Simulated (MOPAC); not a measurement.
# C3H3BrClF2I (SMILES FC(I)C(F)C(Cl)Br) at PM6, part 2 of 2

MOPAC 23.2.5. The steps go on from the part before.

## 3. The doublet cation: a geometry optimisation at PM6

The input, run.mop:

```
PM6 DOUBLET UHF GNORM=0.05 CYCLES=300 CHARGE=1 DISP AUX(PRECISION=6) T=10M THREADS=1
C3H3BrClF2I

F     -1.815187 1    -0.606160 1     0.912623 1
C     -1.154109 1     0.515063 1     0.541898 1
I     -0.221753 1     1.314918 1     2.332815 1
C     -0.158941 1     0.191914 1    -0.580309 1
F      0.369431 1     1.390401 1    -0.980859 1
C      0.990102 1    -0.731479 1    -0.156750 1
Cl     0.317165 1    -2.311106 1     0.258186 1
Br     2.289276 1    -0.924949 1    -1.615451 1
H     -1.913051 1     1.269191 1     0.228333 1
H     -0.702339 1    -0.231455 1    -1.470838 1
H      1.561687 1    -0.340038 1     0.727348 1
```

On the command line:

```console
mopac run.mop
```

run.out:

```text
MOPAC v23.2.5
PM6 CALCULATION RESULTS

 *  PM6        - The PM6 Hamiltonian to be used
 *  DOUBLET    - SPIN STATE DEFINED AS A DOUBLET
 *  UHF        - UNRESTRICTED HARTREE-FOCK CALCULATION
 *
 *
 *
 *                 CHARGE ON SYSTEM = +1
 *
 *
 *
 *  THREADS=1  - MULTI-THREADING NOT USED
 *  CYCLES=    - DO A MAXIMUM OF 300 STEPS
 *  GNORM      - EXIT WHEN GRADIENT NORM DROPS BELOW 0.050
 *  AUX        - OUTPUT AUXILIARY INFORMATION
 *  DISP       - PRINT DISPERSION AND HYDROGEN BOND ENERGIES
PM6 DOUBLET UHF GNORM=0.05 CYCLES=300 CHARGE=1 DISP AUX(PRECISION=6) T=10M THREADS=1
 C3H3BrClF2I

   ATOM   CHEMICAL          X               Y               Z
  NUMBER   SYMBOL      (ANGSTROMS)     (ANGSTROMS)     (ANGSTROMS)

     1       F         -1.81518700  *  -0.60616000  *   0.91262300  *
     2       C         -1.15410900  *   0.51506300  *   0.54189800  *
     3       I         -0.22175300  *   1.31491800  *   2.33281500  *
     4       C         -0.15894100  *   0.19191400  *  -0.58030900  *
     5       F          0.36943100  *   1.39040100  *  -0.98085900  *
     6       C          0.99010200  *  -0.73147900  *  -0.15675000  *
     7      Cl          0.31716500  *  -2.31110600  *   0.25818600  *
     8      Br          2.28927600  *  -0.92494900  *  -1.61545100  *
     9       H         -1.91305100  *   1.26919100  *   0.22833300  *
    10       H         -0.70233900  *  -0.23145500  *  -1.47083800  *
    11       H          1.56168700  *  -0.34003800  *   0.72734800  *

          CARTESIAN COORDINATES

    NO.       ATOM           X           Y           Z

     1         F         -1.8152     -0.6062      0.9126
     2         C         -1.1541      0.5151      0.5419
     3         I         -0.2218      1.3149      2.3328
     4         C         -0.1589      0.1919     -0.5803
     5         F          0.3694      1.3904     -0.9809
     6         C          0.9901     -0.7315     -0.1568
     7        Cl          0.3172     -2.3111      0.2582
     8        Br          2.2893     -0.9249     -1.6155
     9         H         -1.9131      1.2692      0.2283
    10         H         -0.7023     -0.2315     -1.4708
    11         H          1.5617     -0.3400      0.7273

           Empirical Formula: C3 H3 F2 I Cl Br  =    11 atoms

      MOLECULAR POINT GROUP   :   C1

 DOUBLET STATE CALCULATION

          UHF CALCULATION, NO. OF ALPHA ELECTRONS =   25
                           NO. OF BETA  ELECTRONS =   24

          Geometry optimization using EF

          DIAGONAL MATRIX USED AS START HESSIAN

 CYCLE:     1 TIME:   0.023 TIME LEFT: 10.00M  GRAD.:    52.547 HEAT:  139.2842
 CYCLE:     2 TIME:   0.020 TIME LEFT: 10.00M  GRAD.:    37.545 HEAT:  137.6402
 CYCLE:     3 TIME:   0.020 TIME LEFT: 10.00M  GRAD.:    19.139 HEAT:  137.0274
 CYCLE:     4 TIME:   0.016 TIME LEFT: 10.00M  GRAD.:    12.326 HEAT:  136.8614
 CYCLE:     5 TIME:   0.016 TIME LEFT: 10.00M  GRAD.:     9.480 HEAT:  136.7977
 CYCLE:     6 TIME:   0.008 TIME LEFT: 10.00M  GRAD.:     8.380 HEAT:  136.7508
 CYCLE:     7 TIME:   0.008 TIME LEFT: 10.00M  GRAD.:     7.261 HEAT:  136.7171
 CYCLE:     8 TIME:   0.012 TIME LEFT: 10.00M  GRAD.:     6.855 HEAT:  136.6986
 CYCLE:     9 TIME:   0.008 TIME LEFT: 10.00M  GRAD.:     4.189 HEAT:  136.6736
 CYCLE:    10 TIME:   0.008 TIME LEFT: 10.00M  GRAD.:     4.529 HEAT:  136.6608
 CYCLE:    11 TIME:   0.008 TIME LEFT: 10.00M  GRAD.:     2.745 HEAT:  136.6406
 CYCLE:    12 TIME:   0.008 TIME LEFT: 10.00M  GRAD.:     2.089 HEAT:  136.6210
 CYCLE:    13 TIME:   0.008 TIME LEFT: 10.00M  GRAD.:     2.122 HEAT:  136.6014
 CYCLE:    14 TIME:   0.012 TIME LEFT: 10.00M  GRAD.:     1.861 HEAT:  136.5876
 CYCLE:    15 TIME:   0.012 TIME LEFT: 10.00M  GRAD.:     1.860 HEAT:  136.5816
 CYCLE:    16 TIME:   0.008 TIME LEFT: 10.00M  GRAD.:     1.210 HEAT:  136.5780
 CYCLE:    17 TIME:   0.008 TIME LEFT: 10.00M  GRAD.:     1.408 HEAT:  136.5726
 CYCLE:    18 TIME:   0.008 TIME LEFT: 10.00M  GRAD.:     1.760 HEAT:  136.5658
 CYCLE:    19 TIME:   0.012 TIME LEFT: 10.00M  GRAD.:     1.273 HEAT:  136.5614
 CYCLE:    20 TIME:   0.012 TIME LEFT: 10.00M  GRAD.:     1.581 HEAT:  136.5578
 CYCLE:    21 TIME:   0.016 TIME LEFT: 10.00M  GRAD.:     0.941 HEAT:  136.5528
 CYCLE:    22 TIME:   0.012 TIME LEFT: 10.00M  GRAD.:     0.890 HEAT:  136.5509
 CYCLE:    23 TIME:   0.008 TIME LEFT: 10.00M  GRAD.:     1.626 HEAT:  136.5509
 CYCLE:    24 TIME:   0.012 TIME LEFT: 10.00M  GRAD.:     0.773 HEAT:  136.5438
 CYCLE:    25 TIME:   0.008 TIME LEFT: 10.00M  GRAD.:     0.804 HEAT:  136.5414
 CYCLE:    26 TIME:   0.090 TIME LEFT:  9.99M  GRAD.:     1.676 HEAT:  136.5328
 CYCLE:    27 TIME:   0.008 TIME LEFT:  9.99M  GRAD.:     1.042 HEAT:  136.5276
 CYCLE:    28 TIME:   0.012 TIME LEFT:  9.99M  GRAD.:     0.823 HEAT:  136.5227
 CYCLE:    29 TIME:   0.008 TIME LEFT:  9.99M  GRAD.:     0.663 HEAT:  136.5192
 CYCLE:    30 TIME:   0.012 TIME LEFT:  9.99M  GRAD.:     0.740 HEAT:  136.5158
 CYCLE:    31 TIME:   0.012 TIME LEFT:  9.99M  GRAD.:     1.080 HEAT:  136.5182
 CYCLE:    32 TIME:   0.039 TIME LEFT:  9.99M  GRAD.:     0.789 HEAT:  136.5110
 CYCLE:    33 TIME:   0.023 TIME LEFT:  9.99M  GRAD.:     0.574 HEAT:  136.5092
 CYCLE:    34 TIME:   0.012 TIME LEFT:  9.99M  GRAD.:     0.411 HEAT:  136.5080
 CYCLE:    35 TIME:   0.012 TIME LEFT:  9.99M  GRAD.:     0.341 HEAT:  136.5077
 CYCLE:    36 TIME:   0.039 TIME LEFT:  9.99M  GRAD.:     1.355 HEAT:  136.5105
 CYCLE:    37 TIME:   0.008 TIME LEFT:  9.99M  GRAD.:     0.404 HEAT:  136.5063
 CYCLE:    38 TIME:   0.008 TIME LEFT:  9.99M  GRAD.:     0.396 HEAT:  136.5061
 CYCLE:    39 TIME:   0.016 TIME LEFT:  9.99M  GRAD.:     2.864 HEAT:  136.5095
 CYCLE:    40 TIME:   0.008 TIME LEFT:  9.99M  GRAD.:     0.618 HEAT:  136.5041
 CYCLE:    41 TIME:   0.012 TIME LEFT:  9.99M  GRAD.:     0.776 HEAT:  136.5032
 CYCLE:    42 TIME:   0.008 TIME LEFT:  9.99M  GRAD.:     0.636 HEAT:  136.5019
 CYCLE:    43 TIME:   0.012 TIME LEFT:  9.99M  GRAD.:     1.401 HEAT:  136.4948
 CYCLE:    44 TIME:   0.016 TIME LEFT:  9.99M  GRAD.:     2.923 HEAT:  136.4874
 CYCLE:    45 TIME:   0.008 TIME LEFT:  9.99M  GRAD.:     2.856 HEAT:  136.4838
 CYCLE:    46 TIME:   0.016 TIME LEFT:  9.99M  GRAD.:     3.073 HEAT:  136.4775
 CYCLE:    47 TIME:   0.008 TIME LEFT:  9.99M  GRAD.:     0.870 HEAT:  136.4675
 CYCLE:    48 TIME:   0.012 TIME LEFT:  9.99M  GRAD.:     1.037 HEAT:  136.4633
 CYCLE:    49 TIME:   0.012 TIME LEFT:  9.99M  GRAD.:     1.605 HEAT:  136.4577
 CYCLE:    50 TIME:   0.012 TIME LEFT:  9.99M  GRAD.:     1.192 HEAT:  136.4521
 CYCLE:    51 TIME:   0.020 TIME LEFT:  9.99M  GRAD.:     4.476 HEAT:  136.4381
 CYCLE:    52 TIME:   0.008 TIME LEFT:  9.99M  GRAD.:     1.354 HEAT:  136.4203
 CYCLE:    53 TIME:   0.008 TIME LEFT:  9.99M  GRAD.:     1.084 HEAT:  136.4139
 CYCLE:    54 TIME:   0.012 TIME LEFT:  9.99M  GRAD.:     1.916 HEAT:  136.4040
 CYCLE:    55 TIME:   0.012 TIME LEFT:  9.99M  GRAD.:     2.066 HEAT:  136.3970
 CYCLE:    56 TIME:   0.008 TIME LEFT:  9.99M  GRAD.:     1.325 HEAT:  136.3908
 CYCLE:    57 TIME:   0.008 TIME LEFT:  9.99M  GRAD.:     0.772 HEAT:  136.3865
 CYCLE:    58 TIME:   0.008 TIME LEFT:  9.99M  GRAD.:     0.419 HEAT:  136.3838
 CYCLE:    59 TIME:   0.008 TIME LEFT:  9.99M  GRAD.:     0.149 HEAT:  136.3827
 CYCLE:    60 TIME:   0.012 TIME LEFT:  9.99M  GRAD.:     0.085 HEAT:  136.3823
 CYCLE:    61 TIME:   0.008 TIME LEFT:  9.99M  GRAD.:     0.422 HEAT:  136.3839
 CYCLE:    62 TIME:   0.016 TIME LEFT:  9.99M  GRAD.:     0.093 HEAT:  136.3816
 CYCLE:    63 TIME:   0.008 TIME LEFT:  9.99M  GRAD.:     0.067 HEAT:  136.3815
 CYCLE:    64 TIME:   0.008 TIME LEFT:  9.99M  GRAD.:     0.049 HEAT:  136.3814

     GRADIENT =  0.04878 IS LESS THAN CUTOFF =  0.05000

 -------------------------------------------------------------------------------
 PM6 DOUBLET UHF GNORM=0.05 CYCLES=300 CHARGE=1 DISP AUX(PRECISION=6) T=10M THREADS=1
 C3H3BrClF2I

     GEOMETRY OPTIMISED USING EIGENVECTOR FOLLOWING (EF).
     SCF FIELD WAS ACHIEVED

                              PM6 CALCULATION

          FINAL HEAT OF FORMATION =        136.38141 KCAL/MOL =     570.61981 KJ/MOL

          TOTAL ENERGY            =     -47779.53616 KCAL/MOL = ELECTRONIC ENERGY + CORE-CORE REPULSION
          ENERGY OF ATOMS         =      47915.91757 KCAL/MOL
                              SUM =        136.38141 KCAL/MOL
          DISPERSION ENERGY       =          0.00000 KCAL/MOL
                              SUM =        136.38141 KCAL/MOL = FINAL HEAT OF FORMATION

          TOTAL ENERGY            =      -2071.91679 EV
          ELECTRONIC ENERGY       =      -7292.46641 EV
          CORE-CORE REPULSION     =       5220.54962 EV
          COSMO AREA              =        173.64 SQUARE ANGSTROMS
          COSMO VOLUME            =        184.46 CUBIC ANGSTROMS

          GRADIENT NORM           =          0.04878          =       0.01471 PER ATOM
          IONIZATION POTENTIAL    =         14.488649 EV
          ALPHA SOMO LUMO (EV)    =        -14.494 -7.269
          BETA  SOMO LUMO (EV)    =        -14.489 -8.895
          NO. OF ALPHA ELECTRONS  =         25
          NO. OF BETA  ELECTRONS  =         24
          MOLECULAR WEIGHT        =        319.3150         POINT GROUP:  C1

          MOLECULAR DIMENSIONS (Angstroms)

            Atom       Atom       Distance
            H     9   Br     8     5.11799
            H    10    I     3     3.91340
            F     5   Cl     7     3.72537

          SCF CALCULATIONS        =         73

          WALL-CLOCK TIME         =      0.855 SECONDS
          COMPUTATION TIME        =      0.778 SECONDS

   ATOM   CHEMICAL          X               Y               Z
  NUMBER   SYMBOL      (ANGSTROMS)     (ANGSTROMS)     (ANGSTROMS)

     1       F         -1.92424717  *  -0.59057349  *   0.88475840  *
     2       C         -1.28534856  *   0.48110343  *   0.43767730  *
     3       I         -0.02598894  *   1.20874357  *   2.23758036  *
     4       C         -0.24091323  *   0.18014035  *  -0.62797871  *
     5       F          0.24320982  *   1.38668258  *  -1.04484933  *
     6       C          0.91745097  *  -0.69200900  *  -0.11749960  *
     7      Cl          0.27405829  *  -2.27486537  *   0.29686744  *
     8      Br          2.32638968  *  -0.82815291  *  -1.44026293  *
     9       H         -1.98452048  *   1.33512937  *   0.27149704  *
    10       H         -0.74471848  *  -0.30367881  *  -1.52857219  *
    11       H          1.41240221  *  -0.24907096  *   0.80892710  *

                             CARTESIAN COORDINATES

   1    F       -1.924247166    -0.590573493     0.884758405
   2    C       -1.285348563     0.481103430     0.437677302
   3    I       -0.025988939     1.208743566     2.237580358
   4    C       -0.240913231     0.180140346    -0.627978714
   5    F        0.243209825     1.386682584    -1.044849331
   6    C        0.917450970    -0.692009003    -0.117499605
   7   Cl        0.274058293    -2.274865367     0.296867440
   8   Br        2.326389680    -0.828152906    -1.440262931
   9    H       -1.984520479     1.335129375     0.271497039
  10    H       -0.744718481    -0.303678806    -1.528572186
  11    H        1.412402213    -0.249070962     0.808927102

           Empirical Formula: C3 H3 F2 I Cl Br  =    11 atoms

      MOLECULAR POINT GROUP   :   C1

          ALPHA EIGENVALUES
 -48.22179 -46.89159 -34.04777 -31.16647 -29.64237 -28.68311 -28.29388 -26.17140
 -23.77288 -23.43335 -22.99059 -22.10141 -21.37319 -21.00633 -20.30109 -19.17239
 -18.93239 -18.28809 -18.03168 -17.57235 -16.99188 -15.21770 -15.08059 -14.68018
 -14.49358  -7.26854  -4.85254  -4.13673  -3.09290  -2.92119  -2.55071  -1.95574
  -1.07065  -0.76166  -0.16342  82.64252  82.70739  82.75759  83.27124  83.28428
  95.34674  95.38220  96.17767  96.76593  96.99623 108.52167 108.59129 108.69662
 108.83593 108.87134

           BETA EIGENVALUES
 -48.25818 -46.89097 -33.96445 -31.11475 -29.59842 -28.49601 -26.28947 -23.78625
 -23.59772 -23.08153 -22.35672 -22.06637 -21.26708 -20.88969 -20.02386 -19.09354
 -18.87043 -18.07967 -16.82996 -16.03711 -15.19560 -15.06672 -14.66841 -14.48865
  -8.89523  -7.38297  -4.82149  -4.11107  -3.14327  -2.97200  -2.54764  -1.97515
  -1.11658  -0.72801  -0.17687  82.64941  82.71234  82.75954  83.27811  83.29137
  97.39215  97.39770  97.41503  97.88373  97.93542 108.56927 108.62391 108.72736
 108.85079 108.87984

              NET ATOMIC CHARGES AND DIPOLE CONTRIBUTIONS

  ATOM NO.   TYPE          CHARGE      No. of ELECS.   s-Pop       p-Pop       d-Pop
    1          F          -0.046510        7.0465     1.97062     5.07589
    2          C           0.150799        3.8492     1.20481     2.64439
    3          I           0.488542        6.5115     1.98604     4.51982     0.00560
    4          C          -0.042117        4.0421     1.14583     2.89629
    5          F          -0.091014        7.0910     1.97457     5.11644
    6          C          -0.133341        4.1333     1.13667     2.99667
    7         Cl          -0.003189        7.0032     1.99223     5.00266     0.00830
    8         Br           0.050767        6.9492     1.98964     4.95095     0.00864
    9          H           0.211352        0.7886     0.78865
   10          H           0.235784        0.7642     0.76422
   11          H           0.178926        0.8211     0.82107
 DIPOLE           X         Y         Z       TOTAL
 POINT-CHG.    -4.571     3.415     2.323     6.160
 HYBRID         0.501     0.064     0.540     0.740
 SUM           -4.069     3.479     2.863     6.071

          ATOMIC ORBITAL ELECTRON POPULATIONS

     Atom    s        px        py        pz      x^2-y^2     xz        z^2       yz        xy
    1  F   1.97062   1.77333   1.44461   1.85796
    2  C   1.20481   0.94406   0.94956   0.75078
    3  I   1.98604   1.26590   1.70218   1.55174   0.00038   0.00201   0.00111   0.00128   0.00083
    4  C   1.14583   0.95657   0.91453   1.02519
    5  F   1.97457   1.88180   1.32888   1.90576
    6  C   1.13667   0.98253   0.96176   1.05238
    7 Cl   1.99223   1.84728   1.23038   1.92501   0.00231   0.00062   0.00111   0.00173   0.00253
    8 Br   1.98964   1.44640   1.97836   1.52619   0.00154   0.00361   0.00156   0.00077   0.00116
    9  H   0.78865
   10  H   0.76422
   11  H   0.82107

                    (SZ)    =    0.500000
                    (S**2)  =    0.827043

          ATOMIC ORBITAL SPIN POPULATIONS

    Atom   Total    s     px     py     pz   x^2-y^2  xz     z^2    yz     xy
         Atomic
    1  F -0.0156 -0.000 -0.006  0.002 -0.011
    2  C -0.2041  0.001 -0.059 -0.008 -0.138
    3  I  1.1495  0.006  0.635  0.257  0.251 -0.000 -0.000 -0.000 -0.000 -0.000
    4  C  0.0048  0.002  0.006  0.000 -0.004
    5  F -0.0001  0.000  0.000 -0.000  0.000
    6  C  0.0650  0.009  0.006  0.010  0.040
    7 Cl  0.0045  0.000  0.002 -0.000  0.002 -0.000  0.000  0.000 -0.000  0.000
    8 Br  0.0122  0.000 -0.007  0.001  0.018  0.000 -0.000  0.000 -0.000  0.000
    9  H  0.0030  0.003
   10  H -0.0107 -0.011
   11  H -0.0085 -0.009

 *                    *
 * JOB ENDED NORMALLY *
 *                    *

 TOTAL JOB TIME:             0.86 SECONDS

 == MOPAC DONE ==
```

It took 0.88 s on 1 thread of Arm Neoverse V2, shared host.

Steps, from the record of the run:

```
step  energy from the first frame kept (eV)  largest force (eV/Å)
   0                                 0.0000                1.8092
   3                                -0.1051                0.3326
   6                                -0.1113                0.1950
   9                                -0.1138                0.1028
  12                                -0.1163                0.0476
  15                                -0.1174                0.0228
  18                                -0.1181                0.0238
  21                                -0.1185                0.0211
  24                                -0.1189                0.0165
  27                                -0.1198                0.0207
  30                                -0.1199                0.0218
  33                                -0.1204                0.0102
  36                                -0.1205                0.0094
  39                                -0.1206                0.0129
  42                                -0.1210                0.0351
  45                                -0.1217                0.0758
  48                                -0.1226                0.0458
  51                                -0.1242                0.0291
  54                                -0.1252                0.0580
  57                                -0.1258                0.0111
  60                                -0.1258                0.0111
  63                                -0.1259                0.0012
```

After the run. Bond lengths: F1–C2 1.325 Å, C2–I3 2.314 Å, C2–C4 1.522 Å, C4–F5 1.365 Å, C4–C6 1.537 Å, C6–Cl7 1.758 Å, C6–Br8 1.937 Å, C2–H9 1.116 Å, C4–H10 1.140 Å, C6–H11 1.140 Å. Some angles: F1–C2–I3 104.7°, F1–C2–C4 114.0°, I3–C2–C4 103.5°, C2–C4–F5 106.4°, C2–C4–C6 113.4°, F5–C4–C6 109.6°, C4–C6–Cl7 108.3°, C4–C6–Br8 111.2°, Cl7–C6–Br8 111.3°, F1–C2–H9 111.5°.

## 4. Results

This closing draws on all 2 parts.

At PM6:

```
                                                               quantity           value
                                    run 1, PM6: total energy at the end    -76.49977 Eh
                                              run 1, PM6: dipole moment          1.21 D
                                                run 1, PM6: HOMO energy       -10.44 eV
                                                run 1, PM6: LUMO energy        -1.84 eV
                                              run 1, PM6: HOMO–LUMO gap         8.60 eV
                                          run 1, PM6: heat of formation  -88.4 kcal/mol
                                doublet cation: total energy at the end    -76.14154 Eh
                             doublet cation: HOMO energy (over α and β)       -14.49 eV
                             doublet cation: LUMO energy (over α and β)        -8.89 eV
                                      doublet cation: heat of formation  136.4 kcal/mol
                                                   doublet cation: ⟨S²⟩           0.827
adiabatic ionisation energy (to the doublet cation, no zero-point term)        9.748 eV
```

In words: The adiabatic ionisation energy (to the doublet cation, no zero-point term) is 9.75 eV (941 kJ/mol). The optimisation (run 1, PM6) took 58 steps and changed the energy by -0.197 eV. The optimisation (doublet cation) took 63 steps and changed the energy by -0.126 eV.
